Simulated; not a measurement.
# Ca2GeN2: from a guess to a relaxed structure

The task: take a trial cell of Ca2GeN2 to zero force and stress.

Computed with an electronic-structure code (DFT PBE, scalar-relativistic, plane waves, PAW, unless a step's input says otherwise).

## 1. The structure to begin with

It takes space group P4/mmm (No. 123, tetragonal). Conventional cell: a = 3.439 Å, b = 3.439 Å, c = 8.327 Å, α = 90.00°, β = 90.00°, γ = 90.00°. Ca (site symmetry 4mm) is surrounded by 4 N at 2.54 Å. Around Ge (site symmetry 4/mmm) lie 8 Ca at 3.34 Å and 4 Ge at 3.44 Å. N (site symmetry mmm) is surrounded by 4 N at 2.43 Å and 4 Ca at 2.54 Å.

Coordinates:

```
CELL_PARAMETERS angstrom
3.43939 0.00000 0.00000
0.00000 3.43939 0.00000
0.00000 0.00000 8.32669
ATOMIC_POSITIONS crystal
Ca 0.50000 0.50000 0.27506
Ca 0.50000 0.50000 0.72494
Ge 0.00000 0.00000 0.00000
N 0.50000 0.00000 0.50000
N 0.00000 0.50000 0.50000
```

Recipe of the guess: random cell by space group and Wyckoff sites (P4/mmm, No. 123). Its size is a rough estimate.

## 2. A first look at the guess

File input.yaml:

```yaml
crystal:
  lattice:
    - [3.43938923, 0.0, 0.0]
    - [0.0, 3.43938923, 0.0]
    - [0.0, 0.0, 8.32668751]
  atoms:
    - { symbol: Ca, position: [0.5, 0.5, 0.27506022] }
    - { symbol: Ca, position: [0.5, 0.5, 0.72493978] }
    - { symbol: Ge, position: [0.0, 0.0, 0.0] }
    - { symbol: "N", position: [0.5, 0.0, 0.5] }
    - { symbol: "N", position: [0.0, 0.5, 0.5] }
basis:
  ecutwfc: 420
kpoints:
  mp_grid: { grid: [6, 6, 2] }
hamiltonian:
  xc: pbe
scf:
  occupations: { method: gaussian, width: 0.1 }
  lower_state_search: "off"
output:
  forces: true
  stress: true
  eigenvalues: true
```

The run is started by

```bash
> dft run input.yaml --threads 1 --pin off --max-ram 2560MiB --backend cpu --events-out ev --progress --plain --runs-dir out
```

Log, shortened:

```text
Warning: RAYON_NUM_THREADS=1 ignored (pool sized by the plan → 1); use --threads N
[...]
Pseudopotentials: kind: paw
Pseudopotential: Ca, paw, valence charge 10, recommended cutoff 420 eV (normal), Ca.paw
Pseudopotential: Ge, paw, valence charge 14, recommended cutoff 420 eV (normal), Ge.paw
Pseudopotential: N, paw, valence charge 5, recommended cutoff 420 eV (normal), N.paw
Functional definition: PBE
[...]
Crystal: 5 atoms, lattice volume = 98.500 Å³
Basis set: ecut = 420 eV, 1887 PW (Γ), exchange–correlation on 48×48×120 points (8 copies of the dense FFT grid, shifted against one another)
Bands: 27, of which v1, the nominal top of the filled ones, is band 22 counted from 1 (21 counted from 0)
Symmetry: 16 space group operations
[...]
SCF converged after 8 iterations
Free energy (F): -8694.738026 eV
[...]
E sigma→0 (E₀):  -8694.726705 eV
Entropy (-TS):   -0.022642 eV (-4.528 meV/atom)
Fermi energy:    6.399702 eV
[...]
--- Forces (eV/Å), atoms counted from 1 ---
  atom   1  Ca     0.00000000     0.00000000     1.47238903
  atom   2  Ca     0.00000000     0.00000000    -1.47238903
  atom   3  Ge     0.00000000    -0.00000000     0.00000000
  atom   4  N      0.00000000    -0.00000000     0.00000000
  atom   5  N      0.00000000     0.00000000     0.00000000
[...]
--- Stress (GPa, compression-positive) ---
       -7.523194       0.000000       0.000000
        0.000000      -7.523194       0.000000
        0.000000       0.000000     -10.512596
  P = ⅓ Tr σ = -8.5197 GPa (-85.197 kbar)
--- Band table (eV; the first three rows and the last of 20) ---
[... band rows left out ...]
[...]
```

Wall time 3.9 s (1 thread of AMD EPYC 7R43 (Zen 3), shared host); peak memory 0.41 GiB.

The probe gives pressure -8.5 GPa, largest force 1.47 eV/Å, gap on this mesh none (metal). A cheap, loose relaxation comes first.

(Part 1 of 3 ends here.)
